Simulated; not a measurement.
# CH3ClK, charge +1: a pair, distance and angle

Aim: map the energy of CH3ClK, charge +1 over two coordinates, and find its wells, ridges and stiffness.

The runs use an electronic-structure code; RKS PBE-D4/def2-SVPD.

## 1. Where the work starts

6 atoms, charge 1, spin multiplicity 1.

Atoms are counted from 1 here; the program's logs count them from 0.

Bond lengths: K1–Cl3 3.083 Å, C2–Cl3 1.820 Å, C2–H4 1.102 Å, C2–H5 1.102 Å, C2–H6 1.102 Å. Angles: Cl3–C2–H4 107.8°, Cl3–C2–H5 106.3°, Cl3–C2–H6 108.2°, H4–C2–H5 111.2°, H4–C2–H6 111.9°, H5–C2–H6 111.1°, K1–Cl3–C2 123.2°.

Geometry (Å):

```
K    -0.08317   -0.03317   -3.52084
C     0.03503   -0.09707    0.83212
Cl   -0.16575    0.98998   -0.61329
H    -0.87159   -0.71838    0.91581
H     0.14561    0.56608    1.70543
H     0.93996   -0.70744    0.68077
```

This geometry comes from a loose relaxation at PBE in a small basis, which is not shown.

## 2. Geometry optimisation

Contents of input.yaml:

```yaml
crystal:
  periodic: [false, false, false]
  atoms:
    - { symbol: K, position_ang: [-0.083165, -0.033166, -3.520837] }
    - { symbol: C, position_ang: [0.035035, -0.097071, 0.832116] }
    - { symbol: Cl, position_ang: [-0.165746, 0.989978, -0.613291] }
    - { symbol: H, position_ang: [-0.871593, -0.71838, 0.915814] }
    - { symbol: H, position_ang: [0.145613, 0.566078, 1.705428] }
    - { symbol: H, position_ang: [0.939956, -0.707437, 0.680769] }
total_charge: 1
basis:
  gaussian: { orbitals: def2-SVPD }
hamiltonian:
  xc: pbe
  dispersion: d4
output:
  forces: true
relax:
  f_tol: 0.003
  max_steps: 120
```

The run is started by

```sh
dft run input.yaml --threads 1 --pin off --max-ram 2560MiB --backend cpu --events-out ev --progress --plain --runs-dir out
```

Standard output (excerpt; [...] marks lines left out):

```text
Warning: RAYON_NUM_THREADS=1 ignored (pool sized by the plan → 1); use --threads N
[...]
Functional definition: PBE
[...]
935 factors; their error is unknown
[...]
mean field -29909.72446417 eV, -1099.1621005190 hartree, gradient 1.4e-5 eV, S^2 0.000000; 0 other end points of the search recorded, 0 dependent functions left out
[...]
reference -29909.72451805 eV, -1099.1621024990 hartree; 22, 22 occupied and 76, 76 virtual orbitals, 935 factors
relax step   1: F+E_penalty+E_count = -29909.80310511 eV  Δ(F+E_penalty+E_count) = +0.000e0 eV  max|allowed force component| = 2.172e-2 eV/Å  Δτ_max = 0.0000 Å  (25 SCF iters, accepted)
[...]
relax step   3: F+E_penalty+E_count = -29909.80320422 eV  Δ(F+E_penalty+E_count) = -6.915e-5 eV  max|allowed force component| = 1.457e-2 eV/Å  Δτ_max = 0.0132 Å  (27 SCF iters, accepted)
[...]
relax step   5: F+E_penalty+E_count = -29909.80335606 eV  Δ(F+E_penalty+E_count) = -7.722e-5 eV  max|allowed force component| = 3.368e-2 eV/Å  Δτ_max = 0.0450 Å  (26 SCF iters, accepted)
[...]
relax step   7: F+E_penalty+E_count = -29909.80341881 eV  Δ(F+E_penalty+E_count) = -2.199e-5 eV  max|allowed force component| = 4.667e-4 eV/Å  Δτ_max = 0.0037 Å  (28 SCF iters, accepted)
[...]
relax step   8: F+E_penalty+E_count = -29909.80343029 eV  Δ(F+E_penalty+E_count) = -1.148e-5 eV  max|allowed force component| = 1.627e-3 eV/Å  Δτ_max = 0.0147 Å  (28 SCF iters, accepted)
[...]
relax step   9: F+E_penalty+E_count = -29909.80343244 eV  Δ(F+E_penalty+E_count) = -2.151e-6 eV  max|allowed force component| = 1.026e-3 eV/Å  Δτ_max = 0.0081 Å  (28 SCF iters, accepted)
935 factors; their error is unknown
mean field -29909.72477353 eV, -1099.1621118877 hartree, gradient 1.1e-5 eV, S^2 0.000000; 1 other end points of the search recorded, 0 dependent functions left out
[...]
reference -29909.72482745 eV, -1099.1621138692 hartree; 22, 22 occupied and 76, 76 virtual orbitals, 935 factors
Total energy: -29909.80348636 eV, -1099.1650045308 hartree
Atom 0 at    -0.166070    -0.041494    -3.513668 Å, force     0.000006     0.000140     0.000318 eV/Å
Atom 1 at     0.042254    -0.095839     0.829906 Å, force    -0.000052     0.000482     0.000258 eV/Å
Atom 2 at    -0.057900     1.000673    -0.617041 Å, force     0.000075    -0.000676     0.000506 eV/Å
Atom 3 at    -0.854571    -0.736358     0.836951 Å, force     0.000819     0.000282    -0.000050 eV/Å
Atom 4 at     0.067380     0.559702     1.715400 Å, force    -0.000048    -0.000471    -0.001026 eV/Å
Atom 5 at     0.969007    -0.686682     0.748452 Å, force    -0.000800     0.000243    -0.000007 eV/Å
Dipole moment:    -0.043584    -0.588751    -1.268255 e Å
```

Wall time 32 s (1 thread of Arm Neoverse V1, shared host); peak memory 0.13 GiB.

The steps of the relaxation:

```
step  energy from step 1 (eV)  largest force component (eV/Å)
   1                   0.0000                          0.0217
   2                   0.0000                          0.0146
   3                  -0.0001                          0.0146
   4                  -0.0002                          0.0230
   5                  -0.0003                          0.0337
   6                  -0.0003                          0.0222
   7                  -0.0003                          0.0005
   8                  -0.0003                          0.0016
   9                  -0.0003                          0.0010
```

Close pairs (by a distance rule), those that changed most:

```csv
bond,before (Å),after (Å),change (Å)
K1–Cl3,3.083,3.080,-0.003
C2–Cl3,1.820,1.818,-0.001
C2–H4,1.102,1.102,-0.000
C2–H6,1.102,1.102,+0.000
C2–H5,1.102,1.102,-0.000
```

## 3. The part CH3Cl alone, at the geometry typed

Contents of input.yaml:

```yaml
crystal:
  periodic: [false, false, false]
  atoms:
    - { symbol: C, position_ang: [0.042254, -0.095839, 0.829906] }
    - { symbol: Cl, position_ang: [-0.0579, 1.000673, -0.617041] }
    - { symbol: H, position_ang: [-0.854571, -0.736358, 0.836951] }
    - { symbol: H, position_ang: [0.06738, 0.559702, 1.7154] }
    - { symbol: H, position_ang: [0.969007, -0.686682, 0.748452] }
basis:
  gaussian: { orbitals: def2-SVPD }
hamiltonian:
  xc: pbe
  dispersion: d4
output:
  forces: true
```

The run is started by

```sh
dft run input.yaml --threads 1 --pin off --max-ram 2560MiB --backend cpu --events-out ev --progress --plain --runs-dir out
```

Standard output (excerpt; [...] marks lines left out):

```text
Warning: RAYON_NUM_THREADS=1 ignored (pool sized by the plan → 1); use --threads N
[...]
Functional definition: PBE
[...]
637 factors; their error is unknown
[...]
mean field -13597.35490589 eV, -499.6935761733 hartree, gradient 2.4e-5 eV, S^2 0.000000; 0 other end points of the search recorded, 0 dependent functions left out
[...]
reference -13597.35494561 eV, -499.6935776329 hartree; 13, 13 occupied and 58, 58 virtual orbitals, 637 factors
Total energy: -13597.40508380 eV, -499.6954201775 hartree
Atom 0 at     0.042254    -0.095839     0.829906 Å, force    -0.025027     0.402533    -0.284804 eV/Å
Atom 1 at    -0.057900     1.000673    -0.617041 Å, force     0.014636    -0.220050     0.175623 eV/Å
Atom 2 at    -0.854571    -0.736358     0.836951 Å, force     0.019401    -0.047742     0.006462 eV/Å
Atom 3 at     0.067380     0.559702     1.715400 Å, force     0.006903    -0.086028     0.094765 eV/Å
Atom 4 at     0.969007    -0.686682     0.748452 Å, force    -0.015913    -0.048713     0.007955 eV/Å
Dipole moment:     0.022702    -0.246242     0.329319 e Å
```

Wall time 1.1 s (1 thread of Arm Neoverse V1, shared host); peak memory 0.088 GiB.

## 4. The part K+ alone, at the geometry typed

Contents of input.yaml:

```yaml
crystal:
  periodic: [false, false, false]
  atoms:
    - { symbol: K, position_ang: [-0.16607, -0.041494, -3.513668] }
total_charge: 1
basis:
  gaussian: { orbitals: def2-SVPD }
hamiltonian:
  xc: pbe
```

The run is started by

```sh
dft run input.yaml --threads 1 --pin off --max-ram 2560MiB --backend cpu --events-out ev --progress --plain --runs-dir out
```

Standard output:

```text
Warning: RAYON_NUM_THREADS=1 ignored (pool sized by the plan → 1); use --threads N
Engine: dft, aarch64-unknown-linux-gnu
Functional definition: PBE
  parameter kappa = 0.804
  parameter beta = 0.06672455060314922
  exchange = pbe_x(kappa = kappa, mu = beta*pi^2/3)
  correlation = pbe_c(beta = beta)
240 factors; their error is unknown
mean field evaluation 1: about -16311.9035 eV, gradient 6.1e-2 eV
mean field evaluation 2: about -16311.8673 eV, gradient 8.5e-2 eV
mean field evaluation 4: about -16311.8674 eV, gradient 1.0e-4 eV
mean field evaluation 8: about -16311.8674 eV, gradient 3.0e-6 eV
mean field -16311.86736592 eV, -599.4500691167 hartree, gradient 3.0e-6 eV, S^2 0.000000; 0 other end points of the search recorded, 0 dependent functions left out
reference -16311.86738126 eV, -599.4500696805 hartree; 9, 9 occupied and 18, 18 virtual orbitals, 240 factors
Total energy: -16311.86738126 eV, -599.4500696805 hartree
```

Run time: 0.46 s. Hardware: 1 thread of Arm Neoverse V1, shared host; peak memory 0.074 GiB.

## 5. Plan of the scan

First coordinate, distance Cl3···K1: 13 values from 2.587 to 3.987 Å. Second coordinate, turn of K1 about Cl3: 13 values from −60 to 60 °.

Nothing else is relaxed (both partners rigid). Energies count from the ion and the molecule far apart, frozen as in the relaxed pair, each in its own basis (no counterpoise correction). Points are written as (first, second).

Below, 3 of the grid's runs; all are launched alike.

## 6. Grid point (3.118 Å, 0°)

Contents of input.yaml:

```yaml
crystal:
  periodic: [false, false, false]
  atoms:
    - { symbol: K, position_ang: [-0.167394, -0.054248, -3.549119] }
    - { symbol: C, position_ang: [0.042254, -0.095839, 0.829906] }
    - { symbol: Cl, position_ang: [-0.0579, 1.000673, -0.617041] }
    - { symbol: H, position_ang: [-0.854571, -0.736358, 0.836951] }
    - { symbol: H, position_ang: [0.06738, 0.559702, 1.7154] }
    - { symbol: H, position_ang: [0.969007, -0.686682, 0.748452] }
total_charge: 1
basis:
  gaussian: { orbitals: def2-SVPD }
hamiltonian:
  xc: pbe
  dispersion: d4
output:
  forces: true
```

The run is started by

```sh
dft run input.yaml --threads 1 --pin off --max-ram 2560MiB --backend cpu --events-out ev --progress --plain --runs-dir out
```

Standard output (excerpt; [...] marks lines left out):

```text
Warning: RAYON_NUM_THREADS=1 ignored (pool sized by the plan → 1); use --threads N
[...]
Functional definition: PBE
[...]
935 factors; their error is unknown
[...]
mean field -29909.72387968 eV, -1099.1620790391 hartree, gradient 1.5e-5 eV, S^2 0.000000; 0 other end points of the search recorded, 0 dependent functions left out
[...]
reference -29909.72393380 eV, -1099.1620810281 hartree; 22, 22 occupied and 76, 76 virtual orbitals, 935 factors
Total energy: -29909.80267432 eV, -1099.1649746890 hartree
Atom 0 at    -0.167394    -0.054248    -3.549119 Å, force     0.001482     0.013274     0.039334 eV/Å
Atom 1 at     0.042254    -0.095839     0.829906 Å, force    -0.000590     0.004753    -0.007360 eV/Å
Atom 2 at    -0.057900     1.000673    -0.617041 Å, force    -0.001105    -0.015936    -0.033449 eV/Å
Atom 3 at    -0.854571    -0.736358     0.836951 Å, force     0.001338    -0.000334     0.000784 eV/Å
Atom 4 at     0.067380     0.559702     1.715400 Å, force     0.000016    -0.001321    -0.000204 eV/Å
Atom 5 at     0.969007    -0.686682     0.748452 Å, force    -0.001140    -0.000435     0.000894 eV/Å
Dipole moment:    -0.044595    -0.595652    -1.293619 e Å
```

Wall time 3.4 s (1 thread of Arm Neoverse V1, shared host); peak memory 0.13 GiB.

Energy on the map's scale: −12.2 kcal/mol.

## 7. The run at (2.587 Å, −50°)

Edit input.yaml of step 6 so:

```diff
@@ -3,3 +3,3 @@
   atoms:
-    - { symbol: K, position_ang: [-0.167394, -0.054248, -3.549119] }
+    - { symbol: K, position_ang: [-0.201242, 2.302094, -2.848257] }
     - { symbol: C, position_ang: [0.042254, -0.095839, 0.829906] }
```

The run is started by

```sh
dft run input.yaml --threads 1 --pin off --max-ram 2560MiB --backend cpu --events-out ev --progress --plain --runs-dir out
```

Standard output (excerpt; [...] marks lines left out):

```text
Warning: RAYON_NUM_THREADS=1 ignored (pool sized by the plan → 1); use --threads N
[...]
Functional definition: PBE
[...]
935 factors; their error is unknown
[...]
mean field -29909.44897319 eV, -1099.1519764122 hartree, gradient 2.3e-5 eV, S^2 0.000000; 0 other end points of the search recorded, 0 dependent functions left out
[...]
reference -29909.44902287 eV, -1099.1519782379 hartree; 22, 22 occupied and 76, 76 virtual orbitals, 935 factors
Total energy: -29909.52574235 eV, -1099.1547976265 hartree
Atom 0 at    -0.201242     2.302094    -2.848257 Å, force    -0.075432     0.686452    -1.173207 eV/Å
Atom 1 at     0.042254    -0.095839     0.829906 Å, force     0.009564     0.020658     0.213322 eV/Å
Atom 2 at    -0.057900     1.000673    -0.617041 Å, force     0.077569    -0.766753     1.169808 eV/Å
Atom 3 at    -0.854571    -0.736358     0.836951 Å, force    -0.005334     0.025398    -0.101655 eV/Å
Atom 4 at     0.067380     0.559702     1.715400 Å, force    -0.000594     0.008862    -0.006410 eV/Å
Atom 5 at     0.969007    -0.686682     0.748452 Å, force    -0.005773     0.025382    -0.101857 eV/Å
Dipole moment:    -0.053988     0.469815    -0.852589 e Å
```

It took 3.3 s on 1 thread of Arm Neoverse V1, shared host; peak memory 0.13 GiB.

That is −5.8 kcal/mol from the zero.

## 8. Grid point (2.701 Å, 40°)

Edit input.yaml of step 7 so:

```diff
@@ -3,3 +3,3 @@
   atoms:
-    - { symbol: K, position_ang: [-0.201242, 2.302094, -2.848257] }
+    - { symbol: K, position_ang: [-0.056139, -1.3324, -1.977986] }
     - { symbol: C, position_ang: [0.042254, -0.095839, 0.829906] }
```

The run is started by

```sh
dft run input.yaml --threads 1 --pin off --max-ram 2560MiB --backend cpu --events-out ev --progress --plain --runs-dir out
```

Standard output (excerpt; [...] marks lines left out):

```text
Warning: RAYON_NUM_THREADS=1 ignored (pool sized by the plan → 1); use --threads N
[...]
Functional definition: PBE
[...]
935 factors; their error is unknown
[...]
mean field -29909.39255838 eV, -1099.1499032061 hartree, gradient 3.7e-5 eV, S^2 0.000000; 0 other end points of the search recorded, 0 dependent functions left out
[...]
reference -29909.39261155 eV, -1099.1499051599 hartree; 22, 22 occupied and 76, 76 virtual orbitals, 935 factors
Total energy: -29909.47449108 eV, -1099.1529141771 hartree
Atom 0 at    -0.056139    -1.332400    -1.977986 Å, force    -0.009787    -0.957120    -0.777103 eV/Å
Atom 1 at     0.042254    -0.095839     0.829906 Å, force    -0.012557     0.245266    -0.100972 eV/Å
Atom 2 at    -0.057900     1.000673    -0.617041 Å, force     0.000255     0.836982     0.506934 eV/Å
Atom 3 at    -0.854571    -0.736358     0.836951 Å, force    -0.110159    -0.006486     0.158208 eV/Å
Atom 4 at     0.067380     0.559702     1.715400 Å, force     0.006663    -0.118560     0.065587 eV/Å
Atom 5 at     0.969007    -0.686682     0.748452 Å, force     0.125585    -0.000083     0.147346 eV/Å
Dipole moment:     0.009015    -1.103759    -0.471436 e Å
```

Wall time 3.4 s (1 thread of Arm Neoverse V1, shared host); peak memory 0.13 GiB.

Energy on the map's scale: −4.7 kcal/mol.

## 9. The map

169 points were computed. Energies in kcal/mol, from the ion and the molecule far apart, frozen as in the relaxed pair, each in its own basis (no counterpoise correction):

```
turn of K1 about Cl3 (°) ↓, distance Cl3···K1 (Å) →  2.587  2.631  2.701  2.788  2.888  2.998  3.118  3.246  3.381  3.523  3.672  3.827  3.987
                                                 60   15.5   12.3    8.0    4.1    0.8   −1.6   −3.1   −4.0   −4.3   −4.2   −3.9   −3.6   −4.2
                                                 50    3.3    1.2   −1.5   −3.8   −5.6   −6.6   −7.1   −7.1   −6.8   −6.3   −6.2   −6.6   −6.1
                                                 40   −0.5   −2.3   −4.7   −6.7   −8.1   −8.8   −9.0   −8.9   −8.5   −8.3   −8.3   −7.9   −7.1
                                                 30   −2.2   −4.0   −6.2   −8.2   −9.5  −10.2  −10.5  −10.3  −10.0   −9.7   −9.4   −8.8   −8.0
                                                 20   −3.3   −5.1   −7.3   −9.3  −10.6  −11.3  −11.5  −11.3  −10.9  −10.5  −10.2   −9.5   −8.6
                                                 10   −4.1   −5.9   −8.1  −10.0  −11.3  −11.9  −12.1  −11.8  −11.4  −11.0  −10.6   −9.9   −9.0
                                                  0   −4.8   −6.5   −8.6  −10.4  −11.5  −12.1  −12.2  −12.0  −11.5  −11.1  −10.7  −10.0   −9.2
                                                −10   −5.2   −6.8   −8.8  −10.4  −11.5  −12.0  −12.1  −11.8  −11.4  −10.9  −10.5   −9.9   −9.1
                                                −20   −5.5   −7.0   −8.8  −10.3  −11.3  −11.7  −11.7  −11.4  −11.0  −10.6  −10.2   −9.6   −8.9
                                                −30   −5.7   −7.1   −8.7  −10.1  −11.0  −11.4  −11.3  −11.0  −10.6  −10.2   −9.8   −9.3   −8.6
                                                −40   −5.8   −7.1   −8.7   −9.9  −10.7  −11.0  −10.9  −10.6  −10.2   −9.8   −9.5   −9.0   −8.3
                                                −50   −5.8   −7.1   −8.6   −9.8  −10.5  −10.8  −10.7  −10.4   −9.9   −9.6   −9.3   −8.8   −8.2
                                                −60   −5.8   −7.1   −8.6   −9.7  −10.5  −10.7  −10.6  −10.3   −9.9   −9.5   −9.2   −8.7   −8.1
```

On the same grid, largest force on an atom (eV/Å):

| turn of K1 about Cl3 (°) ↓, distance Cl3···K1 (Å) → | 2.587 | 2.631 | 2.701 | 2.788 | 2.888 | 2.998 | 3.118 | 3.246 | 3.381 | 3.523 | 3.672 | 3.827 | 3.987 |
| --- | --- | --- | --- | --- | --- | --- | --- | --- | --- | --- | --- | --- | --- |
| 60 | 3.95 | 3.45 | 2.76 | 2.08 | 1.48 | 1.01 | 0.67 | 0.64 | 0.62 | 0.62 | 0.62 | 0.63 | 0.68 |
| 50 | 2.35 | 1.98 | 1.49 | 1.03 | 0.65 | 0.44 | 0.44 | 0.45 | 0.46 | 0.47 | 0.50 | 0.49 | 0.49 |
| 40 | 2.02 | 1.68 | 1.23 | 0.81 | 0.47 | 0.29 | 0.30 | 0.31 | 0.35 | 0.35 | 0.36 | 0.38 | 0.41 |
| 30 | 1.98 | 1.64 | 1.19 | 0.77 | 0.44 | 0.20 | 0.18 | 0.27 | 0.28 | 0.25 | 0.27 | 0.36 | 0.38 |
| 20 | 1.97 | 1.63 | 1.19 | 0.77 | 0.43 | 0.18 | 0.13 | 0.22 | 0.24 | 0.20 | 0.24 | 0.32 | 0.33 |
| 10 | 1.93 | 1.60 | 1.16 | 0.74 | 0.40 | 0.15 | 0.08 | 0.17 | 0.18 | 0.15 | 0.19 | 0.26 | 0.28 |
| 0 | 1.85 | 1.52 | 1.10 | 0.69 | 0.36 | 0.12 | 0.04 | 0.13 | 0.14 | 0.11 | 0.15 | 0.21 | 0.23 |
| −10 | 1.74 | 1.42 | 1.02 | 0.64 | 0.33 | 0.13 | 0.06 | 0.13 | 0.14 | 0.11 | 0.14 | 0.21 | 0.22 |
| −20 | 1.62 | 1.32 | 0.94 | 0.59 | 0.32 | 0.13 | 0.07 | 0.13 | 0.14 | 0.11 | 0.14 | 0.19 | 0.21 |
| −30 | 1.50 | 1.22 | 0.87 | 0.55 | 0.29 | 0.11 | 0.08 | 0.14 | 0.14 | 0.10 | 0.13 | 0.18 | 0.19 |
| −40 | 1.43 | 1.17 | 0.83 | 0.51 | 0.26 | 0.11 | 0.09 | 0.14 | 0.13 | 0.10 | 0.12 | 0.17 | 0.18 |
| −50 | 1.40 | 1.14 | 0.81 | 0.50 | 0.26 | 0.15 | 0.14 | 0.13 | 0.13 | 0.11 | 0.12 | 0.16 | 0.18 |
| −60 | 1.40 | 1.15 | 0.81 | 0.51 | 0.27 | 0.20 | 0.19 | 0.18 | 0.17 | 0.17 | 0.17 | 0.18 | 0.19 |

## 10. Outcome

| quantity | value |
| --- | --- |
| lowest point | (3.118 Å, 0°), −12.2 kcal/mol |
| highest computed point | (2.587 Å, 60°), 27.7 kcal/mol above the lowest |
| largest force on an atom (eV/Å) | 0.04 at (3.118 Å, 0°) to 3.95 at (2.587 Å, 60°); 0.04 at the lowest point |
| time for the whole task | 13 min on 1 thread, shared host |

What this shows: The lowest computed point is at (3.118 Å, 0°), −12.2 kcal/mol from the ion and the molecule far apart, frozen as in the relaxed pair, each in its own basis (no counterpoise correction). The grid is coarse, so the lowest point of the scanned range may lie between grid points; coordinates that were held can hide deeper minima. The grid shows no other well, apart from its symmetry copies. The highest computed point, (2.587 Å, 60°), lies 27.7 kcal/mol above the lowest. Round the minimum the two coordinates are nearly uncoupled. No counterpoise correction was made, so wells between separate parts tend to come out somewhat too deep.
